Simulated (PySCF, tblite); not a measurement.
# C4H7BSi: diradical character, part 3 of 4

tblite 0.8.0 and PySCF 2.14.0. Atoms count from 0. The steps go on from the part before.

### Step 13. Diradical character (C₄H₇BSi (triplet)): CASSCF and SC-NEVPT2/def2-SVP (2,2), geometry of multiplicity 3

Job settings and geometry (Å):

```
{"job": {"kind": "cas", "basis": "def2-SVP", "active": "magnetic"}, "charge": 0, "high_spin_multiplicity": 3}
B      1.903361    -0.925548    -0.266823
C      1.946796     0.522335     0.274240
C      0.597164     0.989539     0.390020
C     -0.327119     0.020166    -0.010375
Si    -2.190794     0.241496    -0.005113
C      0.388111    -1.172782    -0.423402
H      2.819869    -1.671159    -0.505932
H      2.792514     1.159494     0.548003
H      0.316856     1.985174     0.748533
H     -2.836082    -1.011632    -0.496167
H     -2.586843     1.380098    -0.890395
H     -2.679205     0.540166     1.376695
H     -0.153506    -2.056274    -0.774738
```

With the program's defaults for keys left out, this is: CASSCF and SC-NEVPT2/def2-SVP spin states, gas phase.

The program printed:

```text
start orbitals: natural orbitals of the high-spin HF determinant (converged)
active space: 2 electrons in 2 orbitals, 24 closed; orbitals optimised for multiplicities 3 1
macro   0  E = -468.8532587410  dE =  0.000e+00  |g| = 1.047e-01
macro   1  E = -468.8566277156  dE = -3.369e-03  |g| = 4.141e-02
macro   2  E = -468.8578598657  dE = -1.232e-03  |g| = 2.789e-02
macro   3  E = -468.8580759567  dE = -2.161e-04  |g| = 1.468e-02
macro   4  E = -468.8581776933  dE = -1.017e-04  |g| = 8.271e-03
macro   5  E = -468.8582127081  dE = -3.501e-05  |g| = 5.556e-03
macro   6  E = -468.8582290360  dE = -1.633e-05  |g| = 3.063e-03
macro   7  E = -468.8582332469  dE = -4.211e-06  |g| = 1.749e-03
macro   8  E = -468.8582364419  dE = -3.195e-06  |g| = 1.776e-03
macro   9  E = -468.8582409490  dE = -4.507e-06  |g| = 2.629e-03
macro  10  E = -468.8582472363  dE = -6.287e-06  |g| = 3.149e-03
macro  11  E = -468.8582529907  dE = -5.754e-06  |g| = 2.460e-03
macro  12  E = -468.8582554852  dE = -2.494e-06  |g| = 1.029e-03
macro  13  E = -468.8582558230  dE = -3.378e-07  |g| = 3.639e-04
macro  14  E = -468.8582558536  dE = -3.062e-08  |g| = 1.442e-04
CASSCF converged, mean energy = -468.8582558536
2S+1 = 3  root 0  E(CAS) = -468.85414471  E(NEVPT2) = -469.53577272  occupations 1.000 1.000
2S+1 = 1  root 0  E(CAS) = -468.86236699  E(NEVPT2) = -469.56188611  occupations 1.679 0.321
2S+1 = 1  root 1  E(CAS) = -468.73318959  E(NEVPT2) = -469.51335540  occupations 1.162 0.838
2S+1 = 1  root 2  E(CAS) = -468.69689396  E(NEVPT2) = -469.48764675  occupations 1.693 0.307
D(spin-spin) = 0.0938 cm-1, E/D = 0.136
D(spin-orbit) = 0.0000 cm-1, D(total) = 0.0938 cm-1, E/D = 0.136
```

Run time: 7.2 s. Hardware: 1 thread of Arm Neoverse V1, shared host; peak memory 0.59 GiB.

In short:

```csv
quantity,value
J (CASSCF),-902 cm⁻¹
J (NEVPT2),-2866 cm⁻¹
low less high spin (NEVPT2),-16.4 kcal/mol
diradical index y0,0.32
zero-field D,0.094 cm⁻¹
```

### Step 14. Diradical character (C₄H₇BSi (triplet)): CASSCF and SC-NEVPT2/def2-SVP (4,4), geometry of multiplicity 3

Settings changed since step 13:

```diff
@@ -1,2 +1,2 @@
-{"job": {"kind": "cas", "basis": "def2-SVP", "active": "magnetic"}, "charge": 0, "high_spin_multiplicity": 3}
+{"job": {"kind": "cas", "basis": "def2-SVP", "active": "natural", "max": 4, "thr": 0.006, "orbitals": "high"}, "charge": 0, "high_spin_multiplicity": 3}
 B      1.903361    -0.925548    -0.266823
```

Level: CASSCF and SC-NEVPT2/def2-SVP spin states, gas phase.

The program printed:

```text
start orbitals: natural orbitals of the high-spin HF determinant (converged)
active space: 4 electrons in 4 orbitals, 23 closed; orbitals optimised for multiplicities 3
macro   0  E = -468.8731287154  dE =  0.000e+00  |g| = 4.762e-02
macro   1  E = -468.8817137818  dE = -8.585e-03  |g| = 4.702e-02
macro   2  E = -468.8883639788  dE = -6.650e-03  |g| = 4.270e-02
macro   3  E = -468.8888946087  dE = -5.306e-04  |g| = 3.020e-02
macro   4  E = -468.8896357539  dE = -7.411e-04  |g| = 1.351e-02
macro   5  E = -468.8896915162  dE = -5.576e-05  |g| = 6.881e-03
macro   6  E = -468.8897274710  dE = -3.595e-05  |g| = 3.622e-03
macro   7  E = -468.8897351826  dE = -7.712e-06  |g| = 2.780e-03
macro   8  E = -468.8897371767  dE = -1.994e-06  |g| = 1.533e-03
macro   9  E = -468.8897378598  dE = -6.831e-07  |g| = 5.256e-04
macro  10  E = -468.8897379716  dE = -1.118e-07  |g| = 2.350e-04
macro  11  E = -468.8897380011  dE = -2.947e-08  |g| = 1.199e-04
CASSCF converged, mean energy = -468.8897380011
2S+1 = 3  root 0  E(CAS) = -468.88973800  E(NEVPT2) = -469.53637000  occupations 1.916 1.017 0.983 0.084
2S+1 = 3  root 1  E(CAS) = -468.77084306  E(NEVPT2) = -469.41312156  occupations 1.590 1.293 0.709 0.408
2S+1 = 1  root 0  E(CAS) = -468.90789792  E(NEVPT2) = -469.55621521  occupations 1.908 1.628 0.374 0.090
2S+1 = 1  root 1  E(CAS) = -468.80453520  E(NEVPT2) = -469.46214756  occupations 1.724 1.590 0.520 0.165
2S+1 = 1  root 2  E(CAS) = -468.76263719  E(NEVPT2) = -469.50851202  occupations 1.987 1.212 0.789 0.012
D(spin-spin) = 0.1157 cm-1, E/D = 0.145
D(spin-orbit) = -0.0000 cm-1, D(total) = 0.1157 cm-1, E/D = 0.145
```

Run time: 4.2 s. Hardware: 1 thread of Arm Neoverse V1, shared host; peak memory 0.59 GiB.

J and the spin gap of this run are not to be taken as properties: the orbitals were optimised for multiplicity 3 alone, so the other state lies too high.

### Step 15. Diradical character (C4H7BSi (triplet)): HF/def2-SVP, geometry of multiplicity 3

Settings changed since step 14:

```diff
@@ -1,2 +1,2 @@
-{"job": {"kind": "cas", "basis": "def2-SVP", "active": "natural", "max": 4, "thr": 0.006, "orbitals": "high"}, "charge": 0, "high_spin_multiplicity": 3}
+{"job": {"kind": "bs", "xc": "HF", "basis": "def2-SVP", "rks": true, "grid": 1}, "charge": 0, "high_spin_multiplicity": 3}
 B      1.903361    -0.925548    -0.266823
```

Level: HF/def2-SVP high-spin, broken-symmetry and restricted single points, gas phase.

The program printed:

```text
high-spin state, multiplicity 3
final grid: 105576 points
cycle   1  E = -468.7679262947  dE =  9.790e-01  |g| = 3.132e-01  |ddm| = 2.553e+00
cycle   2  E = -468.8511027912  dE = -8.318e-02  |g| = 1.141e-01  |ddm| = 5.657e-01
cycle   3  E = -468.8610189069  dE = -9.916e-03  |g| = 5.204e-02  |ddm| = 2.307e-01
cycle   4  E = -468.8640114325  dE = -2.993e-03  |g| = 1.869e-02  |ddm| = 9.059e-02
cycle   5  E = -468.8648840620  dE = -8.726e-04  |g| = 1.324e-02  |ddm| = 4.074e-02
cycle   6  E = -468.8657392430  dE = -8.552e-04  |g| = 6.657e-03  |ddm| = 5.992e-02
cycle   7  E = -468.8659597872  dE = -2.205e-04  |g| = 2.656e-03  |ddm| = 4.022e-02
cycle   8  E = -468.8659756850  dE = -1.590e-05  |g| = 1.672e-03  |ddm| = 7.347e-03
cycle   9  E = -468.8659847915  dE = -9.106e-06  |g| = 1.391e-03  |ddm| = 4.330e-03
cycle  10  E = -468.8659950280  dE = -1.024e-05  |g| = 1.246e-03  |ddm| = 5.351e-03
cycle  11  E = -468.8660078018  dE = -1.277e-05  |g| = 1.162e-03  |ddm| = 7.010e-03
cycle  12  E = -468.8660313557  dE = -2.355e-05  |g| = 1.012e-03  |ddm| = 1.429e-02
cycle  13  E = -468.8660790070  dE = -4.765e-05  |g| = 5.556e-04  |ddm| = 4.228e-02
cycle  14  E = -468.8660890796  dE = -1.007e-05  |g| = 2.244e-04  |ddm| = 2.278e-02
cycle  15  E = -468.8660896377  dE = -5.581e-07  |g| = 9.678e-05  |ddm| = 4.600e-03
cycle  16  E = -468.8660896928  dE = -5.515e-08  |g| = 4.574e-05  |ddm| = 1.312e-03
cycle  17  E = -468.8660896995  dE = -6.645e-09  |g| = 2.465e-05  |ddm| = 8.363e-04
converged SCF energy = -468.8660896995

broken-symmetry state, M_S = 0, start: spins of the second site flipped
final grid: 49616 points
cycle   1  E = -468.8709890561  dE = -2.226e-02  |g| = 6.852e-02  |ddm| = 2.351e-01
cycle   2  E = -468.8818031184  dE = -1.081e-02  |g| = 4.987e-02  |ddm| = 1.332e-01
cycle   3  E = -468.8919895507  dE = -1.019e-02  |g| = 1.803e-02  |ddm| = 2.160e-01
cycle   4  E = -468.8929215366  dE = -9.320e-04  |g| = 7.127e-03  |ddm| = 7.073e-02
cycle   5  E = -468.8930002383  dE = -7.870e-05  |g| = 2.917e-03  |ddm| = 1.829e-02
cycle   6  E = -468.8930194969  dE = -1.926e-05  |g| = 1.112e-03  |ddm| = 1.023e-02
cycle   7  E = -468.8930219818  dE = -2.485e-06  |g| = 3.684e-04  |ddm| = 3.452e-03
cycle   8  E = -468.8930222747  dE = -2.929e-07  |g| = 1.588e-04  |ddm| = 1.445e-03
cycle   9  E = -468.8930223379  dE = -6.313e-08  |g| = 7.421e-05  |ddm| = 5.807e-04
cycle  10  E = -468.8930223555  dE = -1.760e-08  |g| = 3.282e-05  |ddm| = 2.593e-04
cycle  11  E = -468.8930223593  dE = -3.886e-09  |g| = 1.613e-05  |ddm| = 1.149e-04
converged SCF energy = -468.8930223593

<S^2> high spin = 2.0284, broken symmetry = 1.1250
E(HS) - E(BS) = 5911.04 cm-1
J_noodleman = -5911.04 cm-1
J_unprojected = -2955.52 cm-1
J_yamaguchi = -6543.11 cm-1

restricted closed-shell singlet
final grid: 49616 points
cycle   1  E = -468.8358692023  dE = -3.108e-02  |g| = 1.090e-01  |ddm| = 4.036e-01
cycle   2  E = -468.8434912241  dE = -7.622e-03  |g| = 5.874e-02  |ddm| = 1.973e-01
cycle   3  E = -468.8455756431  dE = -2.084e-03  |g| = 2.796e-02  |ddm| = 9.267e-02
cycle   4  E = -468.8467537847  dE = -1.178e-03  |g| = 1.027e-02  |ddm| = 9.514e-02
cycle   5  E = -468.8468733955  dE = -1.196e-04  |g| = 5.267e-03  |ddm| = 2.963e-02
cycle   6  E = -468.8469247469  dE = -5.135e-05  |g| = 4.413e-03  |ddm| = 1.506e-02
cycle   7  E = -468.8469669800  dE = -4.223e-05  |g| = 2.785e-03  |ddm| = 1.715e-02
cycle   8  E = -468.8469968089  dE = -2.983e-05  |g| = 1.388e-03  |ddm| = 2.077e-02
cycle   9  E = -468.8470030930  dE = -6.284e-06  |g| = 4.171e-04  |ddm| = 1.292e-02
cycle  10  E = -468.8470032743  dE = -1.813e-07  |g| = 1.798e-04  |ddm| = 1.504e-03
cycle  11  E = -468.8470033115  dE = -3.723e-08  |g| = 3.749e-05  |ddm| = 1.088e-03
cycle  12  E = -468.8470033126  dE = -1.118e-09  |g| = 1.068e-05  |ddm| = 1.807e-04
converged SCF energy = -468.8470033126
```

It took 4.1 s on 1 thread of Arm Neoverse V1, shared host; peak memory 0.59 GiB.

In short:

```csv
quantity,value
J (Yamaguchi),-6543 cm⁻¹
"low less high spin, projected",-37.9 kcal/mol
closed shell less high spin (no spin gap: the broken-symmetry state lies far lower),12.0 kcal/mol
```

### Step 16. Diradical character (C₄H₇BSi (triplet)): CAM-B3LYP/def2-SVP, geometry of multiplicity 3

Settings changed since step 15:

```diff
@@ -1,2 +1,2 @@
-{"job": {"kind": "bs", "xc": "HF", "basis": "def2-SVP", "rks": true, "grid": 1}, "charge": 0, "high_spin_multiplicity": 3}
+{"job": {"kind": "bs", "xc": "CAM-B3LYP", "basis": "def2-SVP", "rks": true, "grid": 1}, "charge": 0, "high_spin_multiplicity": 3}
 B      1.903361    -0.925548    -0.266823
```

Method: CAM-B3LYP/def2-SVP high-spin, broken-symmetry and restricted single points, gas phase.

The program printed:

```text
high-spin state, multiplicity 3
final grid: 49616 points
cycle   1  E = -470.5372720892  dE = -2.407e-02  |g| = 4.700e-02  |ddm| = 6.137e-01
cycle   2  E = -470.5389453596  dE = -1.673e-03  |g| = 3.607e-02  |ddm| = 1.373e-01
cycle   3  E = -470.5398479111  dE = -9.026e-04  |g| = 9.385e-03  |ddm| = 4.432e-02
cycle   4  E = -470.5401466447  dE = -2.987e-04  |g| = 6.244e-03  |ddm| = 3.114e-02
cycle   5  E = -470.5402638327  dE = -1.172e-04  |g| = 3.674e-03  |ddm| = 2.109e-02
cycle   6  E = -470.5403145668  dE = -5.073e-05  |g| = 1.539e-03  |ddm| = 1.606e-02
cycle   7  E = -470.5403246311  dE = -1.006e-05  |g| = 9.475e-04  |ddm| = 6.557e-03
cycle   8  E = -470.5403276042  dE = -2.973e-06  |g| = 5.983e-04  |ddm| = 3.284e-03
cycle   9  E = -470.5403295592  dE = -1.955e-06  |g| = 3.248e-04  |ddm| = 3.047e-03
cycle  10  E = -470.5403301171  dE = -5.579e-07  |g| = 1.100e-04  |ddm| = 2.170e-03
cycle  11  E = -470.5403301582  dE = -4.105e-08  |g| = 3.612e-05  |ddm| = 5.954e-04
cycle  12  E = -470.5403301610  dE = -2.816e-09  |g| = 1.979e-05  |ddm| = 1.421e-04
converged SCF energy = -470.5403301610

broken-symmetry state, M_S = 0, start: spins of the second site flipped
final grid: 49616 points
cycle   1  E = -470.5465962371  dE = -1.389e-02  |g| = 4.080e-02  |ddm| = 1.898e-01
cycle   2  E = -470.5510724778  dE = -4.476e-03  |g| = 2.003e-02  |ddm| = 1.082e-01
cycle   3  E = -470.5527028242  dE = -1.630e-03  |g| = 1.634e-02  |ddm| = 6.497e-02
cycle   4  E = -470.5535784421  dE = -8.756e-04  |g| = 5.019e-03  |ddm| = 6.541e-02
cycle   5  E = -470.5537077051  dE = -1.293e-04  |g| = 3.869e-03  |ddm| = 1.951e-02
cycle   6  E = -470.5537941336  dE = -8.643e-05  |g| = 2.058e-03  |ddm| = 2.044e-02
cycle   7  E = -470.5538204350  dE = -2.630e-05  |g| = 1.326e-03  |ddm| = 1.169e-02
cycle   8  E = -470.5538297423  dE = -9.307e-06  |g| = 4.235e-04  |ddm| = 1.004e-02
cycle   9  E = -470.5538303341  dE = -5.918e-07  |g| = 1.617e-04  |ddm| = 2.024e-03
cycle  10  E = -470.5538303821  dE = -4.797e-08  |g| = 7.901e-05  |ddm| = 4.597e-04
cycle  11  E = -470.5538304027  dE = -2.059e-08  |g| = 4.046e-05  |ddm| = 2.983e-04
cycle  12  E = -470.5538304103  dE = -7.679e-09  |g| = 1.892e-05  |ddm| = 1.739e-04
converged SCF energy = -470.5538304103

<S^2> high spin = 2.0055, broken symmetry = 0.7809
E(HS) - E(BS) = 2962.96 cm-1
J_noodleman = -2962.96 cm-1
J_unprojected = -1481.48 cm-1
J_yamaguchi = -2419.49 cm-1

restricted closed-shell singlet
final grid: 49616 points
cycle   1  E = -470.5393463749  dE = -8.396e-03  |g| = 1.289e-01  |ddm| = 3.811e-01
cycle   2  E = -470.5399346305  dE = -5.883e-04  |g| = 1.310e-01  |ddm| = 2.249e-01
cycle   3  E = -470.5439878048  dE = -4.053e-03  |g| = 3.450e-02  |ddm| = 1.350e-01
cycle   4  E = -470.5443621054  dE = -3.743e-04  |g| = 6.699e-03  |ddm| = 3.816e-02
cycle   5  E = -470.5444108556  dE = -4.875e-05  |g| = 3.063e-03  |ddm| = 1.939e-02
cycle   6  E = -470.5444203774  dE = -9.522e-06  |g| = 9.274e-04  |ddm| = 9.894e-03
cycle   7  E = -470.5444210685  dE = -6.911e-07  |g| = 4.045e-04  |ddm| = 1.692e-03
cycle   8  E = -470.5444217360  dE = -6.675e-07  |g| = 4.753e-04  |ddm| = 2.477e-03
cycle   9  E = -470.5444219990  dE = -2.629e-07  |g| = 1.495e-04  |ddm| = 1.810e-03
cycle  10  E = -470.5444220362  dE = -3.719e-08  |g| = 6.080e-05  |ddm| = 7.542e-04
cycle  11  E = -470.5444220399  dE = -3.714e-09  |g| = 1.223e-05  |ddm| = 2.729e-04
converged SCF energy = -470.5444220399
```

Run time: 19 s. Hardware: 1 thread of Arm Neoverse V1, shared host; peak memory 0.59 GiB.

Key values:

```csv
quantity,value
J (Yamaguchi),-2419 cm⁻¹
"low less high spin, projected",-13.9 kcal/mol
closed shell less high spin (no spin gap: the broken-symmetry state lies far lower),-2.6 kcal/mol
```

### Step 17. Diradical character (C4H7BSi (triplet)): TPSS/def2-SVP, geometry of multiplicity 3

Settings changed since step 16:

```diff
@@ -1,2 +1,2 @@
-{"job": {"kind": "bs", "xc": "CAM-B3LYP", "basis": "def2-SVP", "rks": true, "grid": 1}, "charge": 0, "high_spin_multiplicity": 3}
+{"job": {"kind": "bs", "xc": "TPSS", "basis": "def2-SVP", "rks": true, "grid": 2}, "charge": 0, "high_spin_multiplicity": 3}
 B      1.903361    -0.925548    -0.266823
```

Method: TPSS/def2-SVP high-spin, broken-symmetry and restricted single points, gas phase.

The program printed:

```text
high-spin state, multiplicity 3
final grid: 105576 points
cycle   1  E = -470.7272534268  dE = -3.144e-02  |g| = 5.654e-02  |ddm| = 7.045e-01
cycle   2  E = -470.7272556566  dE = -2.230e-06  |g| = 6.434e-02  |ddm| = 1.803e-01
cycle   3  E = -470.7299349728  dE = -2.679e-03  |g| = 1.076e-02  |ddm| = 9.692e-02
cycle   4  E = -470.7300230234  dE = -8.805e-05  |g| = 6.873e-03  |ddm| = 2.243e-02
cycle   5  E = -470.7300442391  dE = -2.122e-05  |g| = 6.105e-03  |ddm| = 1.610e-02
cycle   6  E = -470.7300687641  dE = -2.453e-05  |g| = 2.182e-03  |ddm| = 8.625e-03
cycle   7  E = -470.7300720238  dE = -3.260e-06  |g| = 8.032e-04  |ddm| = 3.945e-03
cycle   8  E = -470.7300723578  dE = -3.341e-07  |g| = 4.483e-04  |ddm| = 1.327e-03
cycle   9  E = -470.7300724802  dE = -1.223e-07  |g| = 1.857e-04  |ddm| = 8.070e-04
cycle  10  E = -470.7300725059  dE = -2.572e-08  |g| = 5.125e-05  |ddm| = 3.567e-04
cycle  11  E = -470.7300725087  dE = -2.757e-09  |g| = 2.967e-05  |ddm| = 1.313e-04
converged SCF energy = -470.7300725087

broken-symmetry state, M_S = 0, start: spins of the second site flipped
final grid: 105576 points
cycle   1  E = -470.7344352549  dE = -1.232e-02  |g| = 8.228e-02  |ddm| = 4.830e-01
cycle   2  E = -470.7268611609  dE =  7.574e-03  |g| = 1.355e-01  |ddm| = 3.156e-01
cycle   3  E = -470.7388531839  dE = -1.199e-02  |g| = 1.358e-02  |ddm| = 1.987e-01
cycle   4  E = -470.7389181351  dE = -6.495e-05  |g| = 9.481e-03  |ddm| = 2.559e-02
cycle   5  E = -470.7389751776  dE = -5.704e-05  |g| = 3.816e-03  |ddm| = 1.458e-02
cycle   6  E = -470.7389849583  dE = -9.781e-06  |g| = 1.989e-03  |ddm| = 7.010e-03
cycle   7  E = -470.7389873240  dE = -2.366e-06  |g| = 1.190e-03  |ddm| = 3.522e-03
cycle   8  E = -470.7389883332  dE = -1.009e-06  |g| = 4.326e-04  |ddm| = 2.014e-03
cycle   9  E = -470.7389884895  dE = -1.563e-07  |g| = 5.563e-05  |ddm| = 9.779e-04
cycle  10  E = -470.7389884937  dE = -4.198e-09  |g| = 3.887e-05  |ddm| = 2.157e-04
converged SCF energy = -470.7389884937

<S^2> high spin = 2.0053, broken symmetry = 0.7112
E(HS) - E(BS) = 1956.83 cm-1
J_noodleman = -1956.83 cm-1
J_unprojected = -978.42 cm-1
J_yamaguchi = -1512.20 cm-1

restricted closed-shell singlet
final grid: 105576 points
cycle   1  E = -470.7192580660  dE =  3.368e-03  |g| = 2.210e-01  |ddm| = 5.006e-01
cycle   2  E = -470.6844666478  dE =  3.479e-02  |g| = 4.208e-01  |ddm| = 5.941e-01
cycle   3  E = -470.7232718234  dE = -3.881e-02  |g| = 1.744e-01  |ddm| = 4.862e-01
cycle   4  E = -470.7328335215  dE = -9.562e-03  |g| = 1.405e-02  |ddm| = 1.905e-01
cycle   5  E = -470.7327563848  dE =  7.714e-05  |g| = 1.988e-02  |ddm| = 4.634e-02
cycle   6  E = -470.7328842277  dE = -1.278e-04  |g| = 6.084e-03  |ddm| = 3.976e-02
cycle   7  E = -470.7328972387  dE = -1.301e-05  |g| = 5.079e-04  |ddm| = 9.491e-03
cycle   8  E = -470.7328973029  dE = -6.425e-08  |g| = 1.858e-04  |ddm| = 7.700e-04
cycle   9  E = -470.7328973134  dE = -1.043e-08  |g| = 2.529e-05  |ddm| = 2.647e-04
cycle  10  E = -470.7328973136  dE = -1.883e-10  |g| = 6.143e-06  |ddm| = 4.412e-05
converged SCF energy = -470.7328973136
```

Run time: 53 s. Hardware: 1 thread of Arm Neoverse V1, shared host; peak memory 0.59 GiB.

From this job:

```csv
quantity,value
J (Yamaguchi),-1512 cm⁻¹
"low less high spin, projected",-8.7 kcal/mol
closed shell less high spin (no spin gap: the broken-symmetry state lies far lower),-1.8 kcal/mol
```

[end of part 3 of 4]
